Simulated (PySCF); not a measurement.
# CH₈OSi₂: core binding energies at several levels of theory, part 2 of 3

PySCF 2.14.0. Atoms count from 0. The steps go on from the part before.

## Step 6: X-ray photoelectron lines: PBE, X2C

Job settings and geometry (Å):

```
{"job": {"kind": "xps", "xc": "PBE"}, "charge": 0, "multiplicity": 1}
C     -2.191740     0.620671     0.131581
O     -0.828542     0.615676     0.453017
Si     0.196619    -0.649599     0.086583
Si     2.312965    -0.020992     0.857205
H     -2.634730     1.566314     0.479190
H     -2.736126    -0.210121     0.618499
H     -2.361018     0.545865    -0.959055
H      0.210858    -0.905991    -1.392570
H     -0.269568    -1.916514     0.743148
H      2.283520     0.210074     2.333566
H      3.292103    -1.113252     0.558858
H      2.766182     1.229964     0.176315
```

Level: delta-SCF UKS PBE, pcX-2 on the ionised atom, pcseg-1 elsewhere, spin-free X2C.

Output:

```text
ground state, core basis on atom 0 (C), 135 functions
  cycle   1  E = -697.73942854  |g| = 6.68e-01
  cycle   2  E = -697.23322899  |g| = 1.69e+00
  cycle   3  E = -697.82785551  |g| = 9.77e-02
  cycle   4  E = -697.82975920  |g| = 5.58e-02
  cycle   5  E = -697.83040595  |g| = 1.80e-02
  cycle   6  E = -697.83048621  |g| = 1.51e-03
  cycle   7  E = -697.83048664  |g| = 5.49e-04
  cycle   8  E = -697.83048625  |g| = 7.78e-05
  E(ground) = -697.83009854 Eh
hole in C 1s of atom 0
  cycle   1  E = -686.57472844  |g| = 1.51e+00
  cycle   2  E = -684.02762144  |g| = 2.57e+00
  cycle   3  E = -686.82106389  |g| = 8.03e-01
  cycle   4  E = -687.01267559  |g| = 5.42e-01
  cycle   5  E = -687.11328797  |g| = 1.29e-01
  cycle   6  E = -687.12025001  |g| = 2.99e-02
  cycle   7  E = -687.12090498  |g| = 5.62e-03
  cycle   8  E = -687.12092824  |g| = 1.34e-03
  cycle   9  E = -687.12092958  |g| = 4.27e-04
  E(ion) = -687.12035678 Eh   <S^2> = 0.7621   hole on atom = 1.000   binding energy = 291.427 eV
ground state, core basis on atom 1 (O), 135 functions
  cycle   1  E = -697.86052194  |g| = 1.15e-01
  cycle   2  E = -697.85970693  |g| = 7.70e-02
  cycle   3  E = -697.85938520  |g| = 8.87e-02
  cycle   4  E = -697.86074760  |g| = 4.46e-03
  cycle   5  E = -697.86075388  |g| = 9.56e-04
  cycle   6  E = -697.86075160  |g| = 1.98e-04
  E(ground) = -697.86028845 Eh
hole in O 1s of atom 1
  cycle   1  E = -677.29479757  |g| = 2.25e+00
  cycle   2  E = -676.24788193  |g| = 2.57e+00
  cycle   3  E = -678.02928927  |g| = 4.73e-01
  cycle   4  E = -678.10230123  |g| = 1.80e-01
  cycle   5  E = -678.12306284  |g| = 4.69e-02
  cycle   6  E = -678.12436091  |g| = 8.13e-03
  cycle   7  E = -678.12438875  |g| = 2.77e-03
  cycle   8  E = -678.12439435  |g| = 4.33e-04
  E(ion) = -678.12390476 Eh   <S^2> = 0.7566   hole on atom = 1.000   binding energy = 537.054 eV
ground state, core basis on atom 2 (Si), 146 functions
  cycle   1  E = -697.89988873  |g| = 2.73e-01
  cycle   2  E = -697.89815721  |g| = 1.20e-01
  cycle   3  E = -697.89493169  |g| = 1.74e-01
  cycle   4  E = -697.90056011  |g| = 1.85e-02
  cycle   5  E = -697.90062240  |g| = 2.60e-03
  cycle   6  E = -697.90062713  |g| = 3.80e-04
  E(ground) = -697.90058089 Eh
hole in Si 1s of atom 2
  cycle   1  E = -629.06101135  |g| = 4.42e+00
  cycle   2  E = -628.52043776  |g| = 2.53e+00
  cycle   3  E = -629.36904200  |g| = 1.08e+00
  cycle   4  E = -630.01237528  |g| = 5.64e-01
  cycle   5  E = -630.09039205  |g| = 3.66e-01
  cycle   6  E = -630.15255311  |g| = 3.97e-02
  cycle   7  E = -630.15289994  |g| = 2.29e-02
  cycle   8  E = -630.15316364  |g| = 3.43e-03
  cycle   9  E = -630.15316860  |g| = 9.87e-04
  cycle  10  E = -630.15316933  |g| = 1.72e-04
  E(ion) = -630.15308791 Eh   <S^2> = 0.7515   hole on atom = 1.000   binding energy = 1843.503 eV
hole in Si 2p of atom 2
  cycle   1  E = -693.64908803  |g| = 1.23e+00
  cycle   2  E = -693.15228146  |g| = 1.41e+00
  cycle   3  E = -693.89481680  |g| = 3.88e-01
  cycle   4  E = -693.96071155  |g| = 2.44e-01
  cycle   5  E = -693.97893164  |g| = 9.78e-02
  cycle   6  E = -693.98408483  |g| = 1.18e-02
  cycle   7  E = -693.98414806  |g| = 3.69e-03
  cycle   8  E = -693.98415450  |g| = 7.43e-04
  cycle   9  E = -693.98415531  |g| = 1.56e-04
  E(ion) = -693.98411014 Eh   <S^2> = 0.7516   hole on atom = 1.002   binding energy = 106.573 eV
  2p3/2 = 106.328 eV   2p1/2 = 106.953 eV
ground state, core basis on atom 3 (Si), 146 functions
  cycle   1  E = -697.89296229  |g| = 2.66e-01
  cycle   2  E = -697.89294656  |g| = 4.15e-02
  cycle   3  E = -697.89263965  |g| = 5.36e-02
  cycle   4  E = -697.89313900  |g| = 1.75e-02
  cycle   5  E = -697.89319316  |g| = 2.11e-03
  cycle   6  E = -697.89319425  |g| = 1.27e-04
  E(ground) = -697.89285009 Eh
hole in Si 1s of atom 3
  cycle   1  E = -629.07332848  |g| = 4.42e+00
  cycle   2  E = -627.26515772  |g| = 2.67e+00
  cycle   3  E = -621.06764859  |g| = 2.74e+00
  cycle   4  E = -630.04913587  |g| = 4.55e-01
  cycle   5  E = -630.09892182  |g| = 3.40e-01
  cycle   6  E = -630.16475393  |g| = 5.82e-02
  cycle   7  E = -630.16634289  |g| = 2.38e-02
  cycle   8  E = -630.16660986  |g| = 8.19e-03
  cycle   9  E = -630.16663637  |g| = 2.31e-03
  cycle  10  E = -630.16663893  |g| = 6.37e-04
  cycle  11  E = -630.16663969  |g| = 1.48e-04
  E(ion) = -630.16635545 Eh   <S^2> = 0.7515   hole on atom = 1.000   binding energy = 1842.932 eV
hole in Si 2p of atom 3
  cycle   1  E = -693.65858231  |g| = 1.23e+00
  cycle   2  E = -691.83355763  |g| = 1.70e+00
  cycle   3  E = -693.59127297  |g| = 8.78e-01
  cycle   4  E = -693.96422665  |g| = 1.78e-01
  cycle   5  E = -693.98339809  |g| = 1.55e-01
  cycle   6  E = -693.99348691  |g| = 3.55e-02
  cycle   7  E = -693.99398744  |g| = 1.23e-02
  cycle   8  E = -693.99407328  |g| = 1.74e-03
  cycle   9  E = -693.99407478  |g| = 5.01e-04
  cycle  10  E = -693.99407549  |g| = 1.55e-04
  E(ion) = -693.99382457 Eh   <S^2> = 0.7520   hole on atom = 1.002   binding energy = 106.098 eV
  2p3/2 = 105.886 eV   2p1/2 = 106.508 eV
```

It took 17 s on 1 thread of Arm Neoverse V2, shared host; peak memory 0.54 GiB.

The holes in one table. −ε is the ground-state orbital energy:

```
       hole  stands for                   environment  ΔSCF (eV; 2p as the shell's mean)  −ε (eV)   ⟨S²⟩
  C1s on C0          C0     methyl carbon bonded to O                             291.43    270.4  0.762
  O1s on O1          O1        oxygen bonded to C, Si                             537.05    510.6  0.757
Si1s on Si2         Si2  silicon bonded to O, Si, 2 H                            1843.50   1783.9  0.751
Si2p on Si2         Si2  silicon bonded to O, Si, 2 H                             106.54     94.4  0.752
Si1s on Si3         Si3     silicon bonded to Si, 3 H                            1842.93   1783.4  0.752
Si2p on Si3         Si3     silicon bonded to Si, 3 H                             106.09     94.0  0.752
```

With the spin-orbit splitting: Si2 2p3/2 106.33, 2p1/2 106.95 eV; Si3 2p3/2 105.89, 2p1/2 106.51 eV. The table gives each 2p level as the mean over the whole 2p shell (two parts 2p3/2, one part 2p1/2), which differs a little from the single hole in the log.

## Step 7: Core holes by ΔSCF: HF, X2C

Settings changed since step 6:

```diff
@@ -1,2 +1,2 @@
-{"job": {"kind": "xps", "xc": "PBE"}, "charge": 0, "multiplicity": 1}
+{"job": {"kind": "xps", "xc": "HF"}, "charge": 0, "multiplicity": 1}
 C     -2.191740     0.620671     0.131581
```

Level: delta-SCF UKS HF, pcX-2 on the ionised atom, pcseg-1 elsewhere, spin-free X2C.

Output:

```text
ground state, core basis on atom 0 (C), 135 functions
  cycle   1  E = -696.30161589  |g| = 5.24e-01
  cycle   2  E = -696.36316693  |g| = 2.96e-01
  cycle   3  E = -696.38019103  |g| = 6.35e-02
  cycle   4  E = -696.38154461  |g| = 1.18e-02
  cycle   5  E = -696.38160524  |g| = 2.75e-03
  cycle   6  E = -696.38160942  |g| = 7.02e-04
  cycle   7  E = -696.38160976  |g| = 1.45e-04
  E(ground) = -696.38160976 Eh
hole in C 1s of atom 0
  cycle   1  E = -685.09332847  |g| = 1.48e+00
  cycle   2  E = -685.44619068  |g| = 7.60e-01
  cycle   3  E = -685.62867886  |g| = 1.20e-01
  cycle   4  E = -685.63436847  |g| = 3.67e-02
  cycle   5  E = -685.63517065  |g| = 1.85e-02
  cycle   6  E = -685.63574692  |g| = 1.11e-02
  cycle   7  E = -685.63610295  |g| = 3.90e-03
  cycle   8  E = -685.63614557  |g| = 1.20e-03
  cycle   9  E = -685.63614855  |g| = 5.55e-04
  cycle  10  E = -685.63614925  |g| = 2.27e-04
  E(ion) = -685.63614925 Eh   <S^2> = 0.7950   hole on atom = 1.000   binding energy = 292.399 eV
ground state, core basis on atom 1 (O), 135 functions
  cycle   1  E = -696.41673689  |g| = 3.88e-02
  cycle   2  E = -696.41687736  |g| = 8.85e-03
  cycle   3  E = -696.41688844  |g| = 5.26e-03
  cycle   4  E = -696.41689285  |g| = 5.24e-04
  cycle   5  E = -696.41689299  |g| = 1.96e-04
  E(ground) = -696.41689299 Eh
hole in O 1s of atom 1
  cycle   1  E = -675.85158330  |g| = 2.21e+00
  cycle   2  E = -676.37373975  |g| = 1.18e+00
  cycle   3  E = -676.67079420  |g| = 1.06e-01
  cycle   4  E = -676.67399821  |g| = 2.05e-02
  cycle   5  E = -676.67434374  |g| = 1.06e-02
  cycle   6  E = -676.67446631  |g| = 3.68e-03
  cycle   7  E = -676.67448430  |g| = 9.75e-04
  cycle   8  E = -676.67448546  |g| = 3.18e-04
  E(ion) = -676.67448546 Eh   <S^2> = 0.7688   hole on atom = 1.000   binding energy = 537.218 eV
ground state, core basis on atom 2 (Si), 146 functions
  cycle   1  E = -696.45467274  |g| = 8.32e-02
  cycle   2  E = -696.45504504  |g| = 2.91e-02
  cycle   3  E = -696.45516866  |g| = 1.14e-02
  cycle   4  E = -696.45519333  |g| = 8.44e-04
  cycle   5  E = -696.45519372  |g| = 2.80e-04
  E(ground) = -696.45519372 Eh
hole in Si 1s of atom 2
  cycle   1  E = -627.49603473  |g| = 4.32e+00
  cycle   2  E = -628.44292989  |g| = 1.01e+00
  cycle   3  E = -628.54585841  |g| = 1.07e-01
  cycle   4  E = -628.54898261  |g| = 4.35e-02
  cycle   5  E = -628.54972350  |g| = 8.44e-03
  cycle   6  E = -628.54977934  |g| = 3.26e-03
  cycle   7  E = -628.54979658  |g| = 1.64e-03
  cycle   8  E = -628.54980315  |g| = 7.99e-04
  cycle   9  E = -628.54980496  |g| = 3.21e-04
  E(ion) = -628.54980496 Eh   <S^2> = 0.7546   hole on atom = 1.000   binding energy = 1847.800 eV
hole in Si 2p of atom 2
  cycle   1  E = -692.21094536  |g| = 1.21e+00
  cycle   2  E = -692.50083720  |g| = 4.07e-01
  cycle   3  E = -692.53308713  |g| = 4.48e-02
  cycle   4  E = -692.53392949  |g| = 2.41e-02
  cycle   5  E = -692.53423418  |g| = 7.31e-03
  cycle   6  E = -692.53431046  |g| = 3.81e-03
  cycle   7  E = -692.53434354  |g| = 1.78e-03
  cycle   8  E = -692.53435230  |g| = 6.73e-04
  cycle   9  E = -692.53435346  |g| = 2.10e-04
  E(ion) = -692.53435346 Eh   <S^2> = 0.7603   hole on atom = 1.002   binding energy = 106.691 eV
  2p3/2 = 106.500 eV   2p1/2 = 107.095 eV
ground state, core basis on atom 3 (Si), 146 functions
  cycle   1  E = -696.44582779  |g| = 7.20e-02
  cycle   2  E = -696.44599418  |g| = 6.32e-03
  cycle   3  E = -696.44600299  |g| = 2.35e-03
  cycle   4  E = -696.44600434  |g| = 9.47e-04
  cycle   5  E = -696.44600467  |g| = 2.28e-04
  E(ground) = -696.44600467 Eh
hole in Si 1s of atom 3
  cycle   1  E = -627.51101458  |g| = 4.32e+00
  cycle   2  E = -628.47258703  |g| = 1.01e+00
  cycle   3  E = -628.56688838  |g| = 7.32e-02
  cycle   4  E = -628.56808441  |g| = 1.16e-02
  cycle   5  E = -628.56817220  |g| = 5.21e-03
  cycle   6  E = -628.56819967  |g| = 2.83e-03
  cycle   7  E = -628.56821389  |g| = 1.60e-03
  cycle   8  E = -628.56822209  |g| = 7.14e-04
  cycle   9  E = -628.56822376  |g| = 2.54e-04
  E(ion) = -628.56822376 Eh   <S^2> = 0.7552   hole on atom = 1.000   binding energy = 1847.048 eV
hole in Si 2p of atom 3
  cycle   1  E = -692.22157668  |g| = 1.20e+00
  cycle   2  E = -692.52041104  |g| = 3.89e-01
  cycle   3  E = -692.54496272  |g| = 2.61e-02
  cycle   4  E = -692.54545851  |g| = 9.84e-03
  cycle   5  E = -692.54558491  |g| = 5.71e-03
  cycle   6  E = -692.54564241  |g| = 3.24e-03
  cycle   7  E = -692.54566760  |g| = 1.50e-03
  cycle   8  E = -692.54567432  |g| = 5.90e-04
  cycle   9  E = -692.54567519  |g| = 2.32e-04
  E(ion) = -692.54567519 Eh   <S^2> = 0.7628   hole on atom = 1.002   binding energy = 106.133 eV
  2p3/2 = 105.934 eV   2p1/2 = 106.528 eV
```

Run time: 19 s. Hardware: 1 thread of Arm Neoverse V2, shared host; peak memory 0.54 GiB.

The holes in one table. −ε is the ground-state orbital energy:

```
       hole  stands for                   environment  ΔSCF (eV; 2p as the shell's mean)  −ε (eV)   ⟨S²⟩
  C1s on C0          C0     methyl carbon bonded to O                             292.40    307.2  0.795
  O1s on O1          O1        oxygen bonded to C, Si                             537.22    559.6  0.769
Si1s on Si2         Si2  silicon bonded to O, Si, 2 H                            1847.80   1876.5  0.755
Si2p on Si2         Si2  silicon bonded to O, Si, 2 H                             106.70    115.5  0.760
Si1s on Si3         Si3     silicon bonded to Si, 3 H                            1847.05   1875.8  0.755
Si2p on Si3         Si3     silicon bonded to Si, 3 H                             106.13    114.9  0.763
```

With the spin-orbit splitting: Si2 2p3/2 106.50, 2p1/2 107.09 eV; Si3 2p3/2 105.93, 2p1/2 106.53 eV. The table gives each 2p level as the mean over the whole 2p shell (two parts 2p3/2, one part 2p1/2), which differs a little from the single hole in the log.

## Step 8: Core holes by ΔSCF: SCAN, X2C

Settings changed since step 7:

```diff
@@ -1,2 +1,2 @@
-{"job": {"kind": "xps", "xc": "HF"}, "charge": 0, "multiplicity": 1}
+{"job": {"kind": "xps", "basis": "pcX-1"}, "charge": 0, "multiplicity": 1}
 C     -2.191740     0.620671     0.131581
```

Method: delta-SCF UKS SCAN, pcX-1 on the ionised atom, pcseg-1 elsewhere, spin-free X2C.

Output:

```text
ground state, core basis on atom 0 (C), 114 functions
  cycle   1  E = -698.12493645  |g| = 6.07e-01
  cycle   2  E = -697.86832796  |g| = 1.28e+00
  cycle   3  E = -698.19733129  |g| = 7.56e-02
  cycle   4  E = -698.19852757  |g| = 2.96e-02
  cycle   5  E = -698.19870291  |g| = 1.16e-02
  cycle   6  E = -698.19873858  |g| = 9.47e-04
  cycle   7  E = -698.19873662  |g| = 3.51e-04
  E(ground) = -698.26581828 Eh
hole in C 1s of atom 0
  cycle   1  E = -686.90657407  |g| = 1.49e+00
  cycle   2  E = -685.03988837  |g| = 2.28e+00
  cycle   3  E = -687.24420333  |g| = 6.71e-01
  cycle   4  E = -687.38468450  |g| = 4.29e-01
  cycle   5  E = -687.44885529  |g| = 1.06e-01
  cycle   6  E = -687.45321031  |g| = 2.33e-02
  cycle   7  E = -687.45360321  |g| = 5.01e-03
  cycle   8  E = -687.45362824  |g| = 2.06e-03
  cycle   9  E = -687.45363276  |g| = 1.07e-03
  cycle  10  E = -687.45363448  |g| = 3.85e-04
  E(ion) = -687.52023320 Eh   <S^2> = 0.7720   hole on atom = 1.000   binding energy = 292.402 eV
ground state, core basis on atom 1 (O), 114 functions
  cycle   1  E = -698.20128340  |g| = 4.18e-02
  cycle   2  E = -698.20100444  |g| = 4.95e-02
  cycle   3  E = -698.20164207  |g| = 7.37e-03
  cycle   4  E = -698.20164101  |g| = 6.89e-03
  cycle   5  E = -698.20165247  |g| = 3.35e-04
  E(ground) = -698.26636327 Eh
hole in O 1s of atom 1
  cycle   1  E = -677.60688287  |g| = 2.22e+00
  cycle   2  E = -677.08314517  |g| = 2.21e+00
  cycle   3  E = -678.36533032  |g| = 4.26e-01
  cycle   4  E = -678.42084317  |g| = 9.44e-02
  cycle   5  E = -678.42545183  |g| = 2.29e-02
  cycle   6  E = -678.42582096  |g| = 5.66e-03
  cycle   7  E = -678.42583459  |g| = 1.95e-03
  cycle   8  E = -678.42583654  |g| = 6.24e-04
  cycle   9  E = -678.42583787  |g| = 1.76e-04
  E(ion) = -678.49190613 Eh   <S^2> = 0.7614   hole on atom = 1.000   binding energy = 538.090 eV
ground state, core basis on atom 2 (Si), 126 functions
  cycle   1  E = -698.29641965  |g| = 1.82e-01
  cycle   2  E = -698.29650173  |g| = 3.21e-02
  cycle   3  E = -698.29648061  |g| = 2.32e-02
  cycle   4  E = -698.29652827  |g| = 1.26e-02
  cycle   5  E = -698.29655759  |g| = 6.28e-04
  cycle   6  E = -698.29655961  |g| = 1.03e-04
  E(ground) = -698.32261308 Eh
hole in Si 1s of atom 2
  cycle   1  E = -629.35422968  |g| = 4.35e+00
  cycle   2  E = -629.39539012  |g| = 2.14e+00
  cycle   3  E = -630.00667672  |g| = 8.21e-01
  cycle   4  E = -630.34368522  |g| = 4.09e-01
  cycle   5  E = -630.39631267  |g| = 2.00e-01
  cycle   6  E = -630.41460875  |g| = 2.57e-02
  cycle   7  E = -630.41485836  |g| = 1.13e-02
  cycle   8  E = -630.41492234  |g| = 2.90e-03
  cycle   9  E = -630.41492665  |g| = 4.55e-04
  E(ion) = -630.44885897 Eh   <S^2> = 0.7522   hole on atom = 1.000   binding energy = 1846.939 eV
hole in Si 2p of atom 2
  cycle   1  E = -694.01115574  |g| = 1.23e+00
  cycle   2  E = -693.83452153  |g| = 1.12e+00
  cycle   3  E = -694.28240633  |g| = 3.09e-01
  cycle   4  E = -694.32471168  |g| = 1.69e-01
  cycle   5  E = -694.33422798  |g| = 5.79e-02
  cycle   6  E = -694.33600259  |g| = 7.53e-03
  cycle   7  E = -694.33602532  |g| = 3.65e-03
  cycle   8  E = -694.33603234  |g| = 4.12e-04
  E(ion) = -694.37320598 Eh   <S^2> = 0.7514   hole on atom = 1.002   binding energy = 107.469 eV
  2p3/2 = 107.215 eV   2p1/2 = 107.838 eV
ground state, core basis on atom 3 (Si), 126 functions
  cycle   1  E = -698.29416265  |g| = 1.82e-01
  cycle   2  E = -698.29416516  |g| = 4.46e-02
  cycle   3  E = -698.29401116  |g| = 5.19e-02
  cycle   4  E = -698.29457361  |g| = 1.26e-02
  cycle   5  E = -698.29460480  |g| = 2.43e-03
  cycle   6  E = -698.29460705  |g| = 2.46e-04
  E(ground) = -698.32018799 Eh
hole in Si 1s of atom 3
  cycle   1  E = -629.37561366  |g| = 4.35e+00
  cycle   2  E = -629.68310994  |g| = 2.01e+00
  cycle   3  E = -630.24526463  |g| = 5.56e-01
  cycle   4  E = -630.41330737  |g| = 1.98e-01
  cycle   5  E = -630.43450163  |g| = 9.26e-02
  cycle   6  E = -630.43750829  |g| = 2.92e-02
  cycle   7  E = -630.43784177  |g| = 8.41e-03
  cycle   8  E = -630.43787269  |g| = 2.98e-03
  cycle   9  E = -630.43787654  |g| = 4.08e-04
  E(ion) = -630.47168303 Eh   <S^2> = 0.7523   hole on atom = 1.000   binding energy = 1846.252 eV
hole in Si 2p of atom 3
  cycle   1  E = -694.03007348  |g| = 1.22e+00
  cycle   2  E = -694.01324246  |g| = 9.76e-01
  cycle   3  E = -694.33972030  |g| = 1.46e-01
  cycle   4  E = -694.35292867  |g| = 6.74e-02
  cycle   5  E = -694.35464277  |g| = 4.02e-02
  cycle   6  E = -694.35532142  |g| = 6.37e-03
  cycle   7  E = -694.35533585  |g| = 2.86e-03
  cycle   8  E = -694.35533952  |g| = 3.96e-04
  E(ion) = -694.39286820 Eh   <S^2> = 0.7521   hole on atom = 1.002   binding energy = 106.868 eV
  2p3/2 = 106.658 eV   2p1/2 = 107.278 eV
```

Wall time 21 s (1 thread of Arm Neoverse V2, shared host); peak memory 0.54 GiB.

Binding energies by hole, beside the orbital energy of the ground state; the difference holds orbital relaxation and, for a density functional, its self-interaction error:

```
       hole  stands for                   environment  ΔSCF (eV; 2p as the shell's mean)  −ε (eV)   ⟨S²⟩
  C1s on C0          C0     methyl carbon bonded to O                             292.40    274.9  0.772
  O1s on O1          O1        oxygen bonded to C, Si                             538.09    516.4  0.761
Si1s on Si2         Si2  silicon bonded to O, Si, 2 H                            1846.94   1793.8  0.752
Si2p on Si2         Si2  silicon bonded to O, Si, 2 H                             107.42     96.6  0.751
Si1s on Si3         Si3     silicon bonded to Si, 3 H                            1846.25   1793.2  0.752
Si2p on Si3         Si3     silicon bonded to Si, 3 H                             106.86     96.1  0.752
```

With the spin-orbit splitting: Si2 2p3/2 107.22, 2p1/2 107.84 eV; Si3 2p3/2 106.66, 2p1/2 107.28 eV. The table gives each 2p level as the mean over the whole 2p shell (two parts 2p3/2, one part 2p1/2), which differs a little from the single hole in the log.

(Part 2 of 3 ends here.)
